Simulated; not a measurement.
# GeSO (1T monolayer (Janus) type, one sheet): from bands to localised orbitals

Where do the localised orbitals of GeSO (1T monolayer (Janus) type, one sheet) sit, how far are they spread, and how do the settings change that? The runs, in order: PBE, anion s p, 6×6×1; PBE, anion s p, 12×12×1; PBE, anion p, 6×6×1; PBE, cation s and anion p, disentangled, 6×6×1; r2SCAN, anion s p, 6×6×1; r2SCAN, cation s and anion p, disentangled, 6×6×1; r2SCAN, anion p, 6×6×1; PBE with spin-orbit coupling, anion s p, 6×6×1; PBE with spin-orbit coupling, anion p, 6×6×1; PBE with spin-orbit coupling, cation s and anion p, disentangled, 6×6×1 (level, trial orbitals, Wannier mesh).

Program: an electronic-structure code. Level of theory: plane waves, PAW. These are calculated values, not measurements.

2 further runs of the same task are left out: 2 that didn't finish.

## 1. The structure to begin with

Symmetry: P3m1, No. 156, trigonal system. The conventional cell has a = 3.158 Å, b = 3.158 Å, c = 28.653 Å, α = 90.00°, β = 90.00°, γ = 120.00°. Ge (site symmetry 3m) has 3 O at 2.04 Å and 3 S at 2.31 Å as nearest neighbours. O (site symmetry 3m) has 3 Ge at 2.04 Å as nearest neighbours. S (site symmetry 3m) has 3 Ge at 2.31 Å as nearest neighbours.

Coordinates:

```cif
data_structure
_symmetry_space_group_name_H-M 'P3m1'
_symmetry_Int_Tables_number 156
_cell_length_a 3.1581
_cell_length_b 3.1581
_cell_length_c 28.6527
_cell_angle_alpha 90.000
_cell_angle_beta 90.000
_cell_angle_gamma 120.000
_cell_volume 247.49
loop_
_atom_site_label
_atom_site_type_symbol
_atom_site_symmetry_multiplicity
_atom_site_Wyckoff_symbol
_atom_site_fract_x
_atom_site_fract_y
_atom_site_fract_z
_atom_site_occupancy
Ge1 Ge 1 a 0.00000 0.00000 0.32002 1
O1 O 1 b 0.33333 0.66667 0.35167 1
S1 S 1 c 0.66667 0.33333 0.27063 1
```

The cell was relaxed beforehand with r2SCAN; those runs aren't shown. The cell holds one sheet and vacuum, and is periodic in the plane alone; ε, where given, is a mean over the whole height of the cell, so ε₂ and ε₁ − 1 scale inversely with that height and aren't the sheet's own values.

## 2. PBE, anion s p, 6×6×1

Contents of input.yaml:

```yaml
crystal:
  lattice:
    - [3.1581423967, 0.0, 0.0]
    - [-1.5790711983, 2.7350315443, 0.0]
    - [0.0, 0.0, 28.6526853976]
  atoms:
    - { symbol: Ge, position: [0.0, 0.0, 0.3200239022] }
    - { symbol: O, position: [0.3333333333, 0.6666666667, 0.351669018] }
    - { symbol: S, position: [0.6666666667, 0.3333333333, 0.270627132] }
  periodic: [true, true, false]
kpoints:
  mp_grid: { grid: [9, 9, 1] }
  band_path:
    path:
      - [0, 0, 0]
      - [0.5, 0, 0]
      - [0.3333333333333, 0.3333333333333, 0]
      - [0, 0, 0]
    npoints: 10
hamiltonian:
  xc: pbe
scf:
  occupations: { method: fixed }
  n_extra_bands: 6
output:
  forces: false
  stress: false
  eigenvalues: true
  wannier:
    kmesh: [6, 6, 1]
    projections:
      - { species: O, l: s, shell: 2 }
      - { species: O, l: p, shell: 2 }
      - { species: S, l: s, shell: 3 }
      - { species: S, l: p, shell: 3 }
    minimise: true
    write_hr: true
    conv_tol: 1.0e-08
    max_iter: 3000
```

Output:

```text
scf.n_extra_bands = 6 over 13 filled bands (N_el = 26.0): the run solves 19 bands
Engine: dft, x86_64-unknown-linux-gnu
Pseudopotentials: kind: paw
Pseudopotential: Ge, paw, valence charge 14, recommended cutoff 420 eV (normal), Ge.paw
Pseudopotential: O, paw, valence charge 6, recommended cutoff 420 eV (normal), O.paw
Pseudopotential: S, paw, valence charge 6, recommended cutoff 420 eV (normal), S.paw
Functional definition: PBE
  parameter kappa = 0.804
  parameter beta = 0.06672455060314922
  exchange = pbe_x(kappa = kappa, mu = beta*pi^2/3)
  correlation = pbe_c(beta = beta)
Crystal: 3 atoms, lattice volume = 247.491 Å³
Basis set: ecut = 420 eV, 4811 PW (Γ)
Bands: 19, of which v1, the nominal top of the filled ones, is band 13 counted from 1 (12 counted from 0)
Symmetry: 6 space group operations
Space group: P3m1 (ITA 156), of the structure as read, at distance tolerance 6.3e-5 Å
k-points: 12 of 81 (time reversal used)
Non-local potential: Ge, projectors of the file, l = 0: 2, l = 1: 2, l = 2: 3, l = 3: 1
Non-local potential: O, projectors of the file, l = 0: 2, l = 1: 2, l = 2: 1
Non-local potential: S, projectors of the file, l = 0: 2, l = 1: 2, l = 2: 2
PAW form: soft (Blöchl's): semilocal exchange-correlation on the pseudo side does not see the compensation charge
PAW one-centre angular grid: Ge, 590 points (default); XC on 64 Gauss nodes
PAW one-centre angular grid: O, 110 points (default); XC on 64 Gauss nodes
PAW one-centre angular grid: S, 110 points (default); XC on 64 Gauss nodes
Initial density: superposition of atomic densities (neutral atoms: chi_scale 0, normalization atom), corrected by the library's trained network
Initial wavefunctions: pseudopotential atomic-orbital guess
Functional: x = pbe(κ = 0.804, μ = 0.2195149727645171), c = pbe(β = 0.06672455060314922)
SCF iter   1: F=—  HF=-5763.744534 eV  |F-HF|=—  |Δ(HF+E_count)|=         —  Δρ=3.22e-3  dr2=1.29e-1  ethr=1.77e-3  ⟨swp⟩=7.8  Hψ=1328  notcnv=0  defer=47
preconditioner: auto → none  [insulator: Δε(μ)=0.968 eV  Ē_g=20.261 eV  n_scr=16 (ndim 8)  ℏωp=12.0 eV  f_vac=0.798  ε∞_Penn≈1.4]
SCF iter   2: F=—  HF=-5763.852205 eV  |F-HF|=—  |Δ(HF+E_count)|=   1.08e-1  Δρ=9.59e-3  dr2=1.01e0  ethr=4.95e-4  ⟨swp⟩=6.2  Hψ=653  notcnv=0  defer=48  recentre
SCF iter   3: F=—  HF=-5763.728145 eV  |F-HF|=—  |Δ(HF+E_count)|=   1.24e-1  Δρ=1.04e-3  dr2=5.41e-3  ethr=4.95e-4  ⟨swp⟩=4.7  Hψ=532  notcnv=0  defer=48
SCF iter   4: F=—  HF=-5763.728170 eV  |F-HF|=—  |Δ(HF+E_count)|=   2.44e-5  Δρ=2.70e-4  dr2=3.91e-4  ethr=2.08e-5  ⟨swp⟩=4.2  Hψ=937  notcnv=0  defer=48
SCF iter   5: F=—  HF=-5763.728272 eV  |F-HF|=—  |Δ(HF+E_count)|=   1.03e-4  Δρ=1.45e-4  dr2=4.50e-5  ethr=1.50e-6  ⟨swp⟩=3.8  Hψ=489  notcnv=0  defer=48
SCF iter   6: F=—  HF=-5763.728470 eV  |F-HF|=—  |Δ(HF+E_count)|=   1.98e-4  Δρ=3.88e-5  dr2=3.20e-6  ethr=1.73e-7  ⟨swp⟩=3.2  Hψ=484  notcnv=0  defer=48
SCF iter   7: F=—  HF=-5763.728474 eV  |F-HF|=—  |Δ(HF+E_count)|=   3.40e-6  Δρ=1.91e-5  dr2=1.18e-6  ethr=1.23e-8  ⟨swp⟩=3.2  Hψ=501  notcnv=0  defer=48
SCF iter   8: F=—  HF=-5763.728474 eV  |F-HF|=—  |Δ(HF+E_count)|=   1.06e-7  Δρ=5.91e-6  dr2=1.09e-7  ethr=4.52e-9  ⟨swp⟩=3.6  Hψ=447  notcnv=0  defer=48
SCF iter   9: F=-5763.728474 eV  HF=-5763.728474 eV  |F-HF|=3.73e-9  |Δ(HF+E_count)|=   5.39e-9  Δρ=1.82e-6  dr2=9.67e-9  ethr=3.85e-10  ⟨swp⟩=18.6  Hψ=1725  notcnv=0
SCF 1 converged in 9 iterations: F = -5763.728474 eV  dr2 = 9.67e-9
NSCF: frozen V_eff on 31 k-points, pencils in batches of 32, up to order 84
NSCF: frozen V_eff on 10 k-points, pencils in batches of 32, up to order 76
the Wannier pass solved 10 of the 36 points of its mesh, and has the states at the others by symmetry: states obtained by the crystal's operations at points that were solved too leave a residual of 8.14e-14 eV (read by the count's bands and the next), within 8.33e-6 eV
SCF converged after 9 iterations
Free energy (F): -5763.728474 eV
Harris-Foulkes:  -5763.728474 eV  (|F-HF|=3.73e-9)
Internal energy: -5763.728474 eV  (E = F + TS)
E sigma→0 (E₀):  -5763.728474 eV
Fermi energy:    -6.032839 eV
--- Per-component energies (eV) ---
  E_band       = -522.349352
  E_kinetic    = 394.634245
  E_local      = -45861.820936  (includes V_loc(G=0)·N_el)
  E_nonlocal   = 499.525245
  E_hartree    = 22525.919264
  E_xc         = -246.168503
  E_vxc        = -246.088784  (∫ρ·V_xc dr)
  E_paw        = -2782.347047  (= ΣΔE_a)
  E_vpaw       = -360.442519  (= ΣTr[D̂ρ^β])
  E_aug_tail   = 0.002691  (compensation charges beyond the density's cutoff)
  E_ewald      = 19706.526567
  E_smearing   = -0.000000  (= −TS)
  E_closure    = -0.000000  (closes the sum)
  Σ components = -5763.728474   (vs F -5763.728474, Δ=0.00e0)
--- Band table (eV; the first three rows and the last of 12) ---
  k-point 0: bands = ["-31.2490", "-31.2447", "-31.2447", "-31.1943", "-31.1943", "-25.6778", "-20.7359", "-12.5222", "-9.4367", "-9.4367", "-8.1913", "-6.0328", "-6.0328", "-5.3545", "-0.9295 (-0.9300°)", "-0.6601 (-0.6652°)", "0.0264", "0.1769", "0.2117"]
  k-point 1: bands = ["-31.2619", "-31.2394", "-31.2370", "-31.1977", "-31.1930", "-25.5582", "-20.5716", "-12.5773", "-10.0361", "-9.6121", "-8.0664", "-7.1404", "-6.2095", "-4.7616", "-0.9689 (-0.9689°)", "-0.5479 (-0.5509°)", "0.2708", "0.3780", "0.6049"]
  k-point 2: bands = ["-31.2924", "-31.2300", "-31.2238", "-31.2023", "-31.1856", "-25.2319", "-20.1084", "-13.0393", "-10.8891", "-10.0251", "-8.8537", "-7.8938", "-6.5808", "-3.9750", "-1.6839", "0.0350 (0.0340°)", "0.9209", "1.0760", "1.3393"]
  k-point 11: bands = ["-31.3173", "-31.2623", "-31.1949", "-31.1909", "-31.1846", "-24.2758", "-18.2103", "-15.5591", "-11.9878", "-11.5176", "-11.0284", "-8.1433", "-7.5938", "-3.4816", "-0.2910", "0.9946", "1.8995", "4.2344", "4.9879"]
  ° read free of the cell's end (the report's vacuum.weakly_bound_levels)
Wannier search: line search 1 of at most 3000: gauge-dependent spread (as the search counts it) 2.9108723 Å², largest recent change 5.4e-1 Å² and fall left 2.9e-2 Å² against conv_tol 1.0e-8 Å², 0 stops escaped
```

It took 42 s on 1 × NVIDIA H100 80GB HBM3 with 2 threads of AMD EPYC 7R13 (Zen 3), shared host; peak host memory 1.3 GiB.

wannier.win names the bands that the functions span: 6-13 (counted from 1; 13 are filled).

The head of wannier.spreads.toml:

```toml
omega_i_ang2 = 7.618469080710554
omega_d_ang2 = 0.009297583487879972
omega_od_ang2 = 1.0539314376698627
omega_total_ang2 = 8.681698101868296
least_projectability = 0.6742051123133611
b_vectors_match_mmn = true
n_iter = 27
converged = true
rejected_fitted_steps = 0
```

The functions (centres in Å, on-site energies from the top of the filled bands):

| n | x | y | z | spread (Å²) | on-site (eV) | nearest atoms | distance (Å) |
| --- | --- | --- | --- | --- | --- | --- | --- |
| 1 | 0.000 | 1.823 | 10.343 | 0.682 | -6.625 | O2 | 0.27 |
| 2 | -0.388 | 2.048 | 9.846 | 0.869 | -8.676 | O2 | 0.50 |
| 3 | 0.388 | 2.048 | 9.846 | 0.869 | -8.676 | O2 | 0.50 |
| 4 | 0.000 | 1.375 | 9.846 | 0.869 | -8.676 | O2 | 0.50 |
| 5 | 1.579 | 0.912 | 7.375 | 1.337 | -5.808 | S3 | 0.38 |
| 6 | 2.133 | 0.592 | 8.194 | 1.351 | -6.101 | S3 | 0.78 |
| 7 | 1.025 | 0.592 | 8.194 | 1.351 | -6.101 | S3 | 0.78 |
| 8 | 1.579 | 1.551 | 8.194 | 1.351 | -6.101 | S3 | 0.78 |

The largest hoppings ⟨m, 0|H|n, R⟩, one of each Hermitian pair (signs follow the phases of the functions):

| m | n | R | distance (Å) | t (eV) |
| --- | --- | --- | --- | --- |
| 1 | 2 | 0 0 0 | 0.67 | 3.556 |
| 1 | 3 | 0 0 0 | 0.67 | -3.556 |
| 1 | 4 | 0 0 0 | 0.67 | 3.556 |
| 3 | 4 | 0 0 0 | 0.78 | 3.309 |
| 2 | 4 | 0 0 0 | 0.78 | -3.309 |
| 2 | 3 | 0 0 0 | 0.78 | 3.309 |
| 5 | 7 | 0 0 0 | 1.04 | 2.329 |
| 5 | 6 | 0 0 0 | 1.04 | -2.329 |
| 5 | 8 | 0 0 0 | 1.04 | -2.329 |
| 6 | 7 | 0 0 0 | 1.11 | 2.264 |
| 7 | 8 | 0 0 0 | 1.11 | 2.264 |
| 6 | 8 | 0 0 0 | 1.11 | -2.264 |
| 8 | 7 | 1 1 0 | 2.05 | 1.484 |
| 6 | 7 | 1 0 0 | 2.05 | 1.484 |

Interpolated bands at the corners of the path, eV from the top of the filled bands:

| point | e1 | e2 | e3 | e4 | e5 | e6 | e7 | e8 |
| --- | --- | --- | --- | --- | --- | --- | --- | --- |
| Γ | -19.64 | -14.70 | -6.49 | -3.40 | -3.40 | -2.16 | 0.00 | 0.00 |
| M | -18.42 | -12.75 | -9.09 | -6.55 | -4.71 | -3.30 | -1.79 | -1.11 |
| K | -18.24 | -12.18 | -9.53 | -5.95 | -5.48 | -5.00 | -2.11 | -1.56 |
| Γ | -19.64 | -14.70 | -6.49 | -3.40 | -3.40 | -2.16 | 0.00 | 0.00 |

Along the path each interpolated band stays within 0.00, 0.01, 0.02, 0.02, 0.02, 0.05, 0.07, 0.04 eV of the nearest computed level, from the lowest band up.

## 3. PBE, anion s p, 12×12×1

input.yaml: that of step 2 with these lines changed.

```diff
@@ -29,3 +29,3 @@
   wannier:
-    kmesh: [6, 6, 1]
+    kmesh: [12, 12, 1]
     projections:
```

Output, cut to the lines that bear on the results:

```text
scf.n_extra_bands = 6 over 13 filled bands (N_el = 26.0): the run solves 19 bands
[...]
[... 5 set-up lines as earlier in the session ...]
[...]
SCF converged after 9 iterations
Free energy (F): -5763.728474 eV
[...]
E sigma→0 (E₀):  -5763.728474 eV
Fermi energy:    -6.032839 eV
[...]
--- Band table (eV; the first three rows and the last of 12) ---
[... band rows left out ...]
[...]
  ° read free of the cell's end (the report's vacuum.weakly_bound_levels)
Wannier search: line search 1 of at most 3000: gauge-dependent spread (as the search counts it) 2.9954566 Å², largest recent change 6.4e-1 Å² and fall left 1.5e-2 Å² against conv_tol 1.0e-8 Å², 0 stops escaped
```

Wall time 56 s (1 × NVIDIA H100 80GB HBM3 with 2 threads of AMD EPYC 7R13 (Zen 3), shared host); peak host memory 1.3 GiB.

wannier.win names the bands that the functions span: 6-13 (counted from 1; 13 are filled).

The head of wannier.spreads.toml:

```toml
omega_i_ang2 = 8.149864787035312
omega_d_ang2 = 0.009415668809607074
omega_od_ang2 = 1.0219425090131578
omega_total_ang2 = 9.181222964858078
least_projectability = 0.6730370727676873
b_vectors_match_mmn = true
n_iter = 28
converged = true
rejected_fitted_steps = 0
```

The functions (centres in Å, on-site energies from the top of the filled bands):

| n | x | y | z | spread (Å²) | on-site (eV) | nearest atoms | distance (Å) |
| --- | --- | --- | --- | --- | --- | --- | --- |
| 1 | 0.000 | 1.823 | 10.341 | 0.694 | -6.565 | O2 | 0.27 |
| 2 | -0.389 | 2.048 | 9.847 | 0.899 | -8.695 | O2 | 0.50 |
| 3 | 0.389 | 2.048 | 9.847 | 0.899 | -8.695 | O2 | 0.50 |
| 4 | 0.000 | 1.374 | 9.847 | 0.899 | -8.695 | O2 | 0.50 |
| 5 | 1.579 | 0.912 | 7.377 | 1.377 | -5.772 | S3 | 0.38 |
| 6 | 1.027 | 0.593 | 8.194 | 1.470 | -6.116 | S3 | 0.77 |
| 7 | 2.132 | 0.593 | 8.194 | 1.470 | -6.116 | S3 | 0.77 |
| 8 | 1.579 | 1.550 | 8.194 | 1.470 | -6.116 | S3 | 0.77 |

Along the path each interpolated band stays within 0.00, 0.00, 0.00, 0.00, 0.00, 0.00, 0.01, 0.00 eV of the nearest computed level, from the lowest band up.

## 4. PBE, anion p, 6×6×1

input.yaml: that of step 3 with these lines changed.

```diff
@@ -29,8 +29,4 @@
   wannier:
-    kmesh: [12, 12, 1]
-    projections:
-      - { species: O, l: s, shell: 2 }
-      - { species: O, l: p, shell: 2 }
-      - { species: S, l: s, shell: 3 }
-      - { species: S, l: p, shell: 3 }
+    kmesh: [6, 6, 1]
+    projections: [{ species: O, l: p, shell: 2 }, { species: S, l: p, shell: 3 }]
     minimise: true
```

Output:

```text
scf.n_extra_bands = 6 over 13 filled bands (N_el = 26.0): the run solves 19 bands
[... 10 set-up lines as earlier in the session ...]
Crystal: 3 atoms, lattice volume = 247.491 Å³
Basis set: ecut = 420 eV, 4811 PW (Γ)
Bands: 19, of which v1, the nominal top of the filled ones, is band 13 counted from 1 (12 counted from 0)
[... 2 set-up lines as earlier in the session ...]
k-points: 12 of 81 (time reversal used)
[... 10 set-up lines as earlier in the session ...]
SCF iter   1: F=—  HF=-5763.744534 eV  |F-HF|=—  |Δ(HF+E_count)|=         —  Δρ=3.22e-3  dr2=1.29e-1  ethr=1.77e-3  ⟨swp⟩=7.8  Hψ=1328  notcnv=0  defer=47
preconditioner: auto → none  [insulator: Δε(μ)=0.968 eV  Ē_g=20.261 eV  n_scr=16 (ndim 8)  ℏωp=12.0 eV  f_vac=0.798  ε∞_Penn≈1.4]
SCF iter   2: F=—  HF=-5763.852205 eV  |F-HF|=—  |Δ(HF+E_count)|=   1.08e-1  Δρ=9.59e-3  dr2=1.01e0  ethr=4.95e-4  ⟨swp⟩=6.2  Hψ=653  notcnv=0  defer=48  recentre
SCF iter   3: F=—  HF=-5763.728145 eV  |F-HF|=—  |Δ(HF+E_count)|=   1.24e-1  Δρ=1.04e-3  dr2=5.41e-3  ethr=4.95e-4  ⟨swp⟩=4.7  Hψ=532  notcnv=0  defer=48
SCF iter   4: F=—  HF=-5763.728170 eV  |F-HF|=—  |Δ(HF+E_count)|=   2.44e-5  Δρ=2.70e-4  dr2=3.91e-4  ethr=2.08e-5  ⟨swp⟩=4.2  Hψ=937  notcnv=0  defer=48
SCF iter   5: F=—  HF=-5763.728272 eV  |F-HF|=—  |Δ(HF+E_count)|=   1.03e-4  Δρ=1.45e-4  dr2=4.50e-5  ethr=1.50e-6  ⟨swp⟩=3.8  Hψ=489  notcnv=0  defer=48
SCF iter   6: F=—  HF=-5763.728470 eV  |F-HF|=—  |Δ(HF+E_count)|=   1.98e-4  Δρ=3.88e-5  dr2=3.20e-6  ethr=1.73e-7  ⟨swp⟩=3.2  Hψ=484  notcnv=0  defer=48
SCF iter   7: F=—  HF=-5763.728474 eV  |F-HF|=—  |Δ(HF+E_count)|=   3.40e-6  Δρ=1.91e-5  dr2=1.18e-6  ethr=1.23e-8  ⟨swp⟩=3.2  Hψ=501  notcnv=0  defer=48
SCF iter   8: F=—  HF=-5763.728474 eV  |F-HF|=—  |Δ(HF+E_count)|=   1.06e-7  Δρ=5.91e-6  dr2=1.09e-7  ethr=4.52e-9  ⟨swp⟩=3.6  Hψ=447  notcnv=0  defer=48
SCF iter   9: F=-5763.728474 eV  HF=-5763.728474 eV  |F-HF|=3.73e-9  |Δ(HF+E_count)|=   5.39e-9  Δρ=1.82e-6  dr2=9.67e-9  ethr=3.85e-10  ⟨swp⟩=18.6  Hψ=1725  notcnv=0
SCF 1 converged in 9 iterations: F = -5763.728474 eV  dr2 = 9.67e-9
NSCF: frozen V_eff on 31 k-points, pencils in batches of 32, up to order 84
NSCF: frozen V_eff on 10 k-points, pencils in batches of 32, up to order 76
the Wannier pass solved 10 of the 36 points of its mesh, and has the states at the others by symmetry: states obtained by the crystal's operations at points that were solved too leave a residual of 8.14e-14 eV (read by the count's bands and the next), within 8.33e-6 eV
SCF converged after 9 iterations
Free energy (F): -5763.728474 eV
Harris-Foulkes:  -5763.728474 eV  (|F-HF|=3.73e-9)
Internal energy: -5763.728474 eV  (E = F + TS)
E sigma→0 (E₀):  -5763.728474 eV
Fermi energy:    -6.032839 eV
--- Per-component energies (eV) ---
  E_band       = -522.349352
  E_kinetic    = 394.634245
  E_local      = -45861.820936  (includes V_loc(G=0)·N_el)
  E_nonlocal   = 499.525245
  E_hartree    = 22525.919264
  E_xc         = -246.168503
  E_vxc        = -246.088784  (∫ρ·V_xc dr)
  E_paw        = -2782.347047  (= ΣΔE_a)
  E_vpaw       = -360.442519  (= ΣTr[D̂ρ^β])
  E_aug_tail   = 0.002691  (compensation charges beyond the density's cutoff)
  E_ewald      = 19706.526567
  E_smearing   = -0.000000  (= −TS)
  E_closure    = -0.000000  (closes the sum)
  Σ components = -5763.728474   (vs F -5763.728474, Δ=0.00e0)
--- Band table (eV; the first three rows and the last of 12) ---
  k-point 0: bands = ["-31.2490", "-31.2447", "-31.2447", "-31.1943", "-31.1943", "-25.6778", "-20.7359", "-12.5222", "-9.4367", "-9.4367", "-8.1913", "-6.0328", "-6.0328", "-5.3545", "-0.9295 (-0.9300°)", "-0.6601 (-0.6652°)", "0.0264", "0.1769", "0.2117"]
  k-point 1: bands = ["-31.2619", "-31.2394", "-31.2370", "-31.1977", "-31.1930", "-25.5582", "-20.5716", "-12.5773", "-10.0361", "-9.6121", "-8.0664", "-7.1404", "-6.2095", "-4.7616", "-0.9689 (-0.9689°)", "-0.5479 (-0.5509°)", "0.2708", "0.3780", "0.6049"]
  k-point 2: bands = ["-31.2924", "-31.2300", "-31.2238", "-31.2023", "-31.1856", "-25.2319", "-20.1084", "-13.0393", "-10.8891", "-10.0251", "-8.8537", "-7.8938", "-6.5808", "-3.9750", "-1.6839", "0.0350 (0.0340°)", "0.9209", "1.0760", "1.3393"]
  k-point 11: bands = ["-31.3173", "-31.2623", "-31.1949", "-31.1909", "-31.1846", "-24.2758", "-18.2103", "-15.5591", "-11.9878", "-11.5176", "-11.0284", "-8.1433", "-7.5938", "-3.4816", "-0.2910", "0.9946", "1.8995", "4.2344", "4.9879"]
  ° read free of the cell's end (the report's vacuum.weakly_bound_levels)
Wannier search: line search 1 of at most 3000: gauge-dependent spread (as the search counts it) 0.4259314 Å², largest recent change 8.6e-2 Å² and fall left 7.1e-5 Å² against conv_tol 1.0e-8 Å², 0 stops escaped
```

Wall time 43 s (1 × NVIDIA H100 80GB HBM3 with 2 threads of AMD EPYC 7R13 (Zen 3), shared host); peak host memory 1.3 GiB.

wannier.win names the bands that the functions span: 8-13 (counted from 1; 13 are filled).

The head of wannier.spreads.toml:

```toml
omega_i_ang2 = 9.57624353380426
omega_d_ang2 = 0.032875539659648303
omega_od_ang2 = 0.39180993472781356
omega_total_ang2 = 10.00092900819172
least_projectability = 0.452896602548158
b_vectors_match_mmn = true
n_iter = 54
converged = true
rejected_fitted_steps = 2
```

The functions (centres in Å, on-site energies from the top of the filled bands):

| n | x | y | z | spread (Å²) | on-site (eV) | nearest atoms | distance (Å) |
| --- | --- | --- | --- | --- | --- | --- | --- |
| 1 | 0.023 | 1.837 | 10.026 | 1.050 | -3.341 | O2 | 0.06 |
| 2 | -0.072 | 1.918 | 9.900 | 1.377 | -5.165 | O2 | 0.21 |
| 3 | 0.046 | 1.714 | 9.899 | 1.377 | -5.160 | O2 | 0.21 |
| 4 | 1.587 | 0.908 | 7.780 | 1.914 | -3.617 | S3 | 0.03 |
| 5 | 1.477 | 0.756 | 8.074 | 2.142 | -3.713 | S3 | 0.37 |
| 6 | 1.668 | 1.075 | 8.074 | 2.142 | -3.717 | S3 | 0.37 |

The largest hoppings ⟨m, 0|H|n, R⟩, one of each Hermitian pair (signs follow the phases of the functions):

| m | n | R | distance (Å) | t (eV) |
| --- | --- | --- | --- | --- |
| 6 | 6 | 0 1 0 | 3.16 | 1.152 |
| 5 | 5 | 1 0 0 | 3.16 | 1.139 |
| 6 | 5 | 1 1 0 | 2.79 | 0.964 |
| 3 | 4 | 0 1 0 | 2.87 | -0.834 |
| 1 | 4 | 0 1 0 | 2.88 | 0.809 |
| 4 | 3 | 1 0 0 | 2.79 | 0.803 |
| 2 | 4 | 0 0 0 | 2.87 | -0.767 |
| 4 | 2 | 1 0 0 | 2.79 | 0.752 |
| 1 | 4 | 0 0 0 | 2.89 | 0.730 |
| 1 | 6 | 0 1 0 | 2.78 | -0.722 |
| 2 | 5 | 0 1 0 | 2.41 | -0.698 |
| 5 | 3 | 1 0 0 | 2.69 | 0.678 |
| 3 | 5 | 0 0 0 | 2.51 | -0.670 |
| 1 | 6 | 0 0 0 | 2.66 | 0.653 |

Interpolated bands at the corners of the path, eV from the top of the filled bands:

| point | e1 | e2 | e3 | e4 | e5 | e6 |
| --- | --- | --- | --- | --- | --- | --- |
| Γ | -6.49 | -3.40 | -3.40 | -2.16 | 0.00 | 0.00 |
| M | -9.09 | -6.55 | -4.71 | -3.30 | -1.79 | -1.11 |
| K | -9.53 | -5.95 | -5.48 | -5.00 | -2.11 | -1.56 |
| Γ | -6.49 | -3.40 | -3.40 | -2.16 | 0.00 | 0.00 |

Along the path each interpolated band stays within 0.03, 0.01, 0.02, 0.03, 0.06, 0.04 eV of the nearest computed level, from the lowest band up.

[end of part 1 of 3]
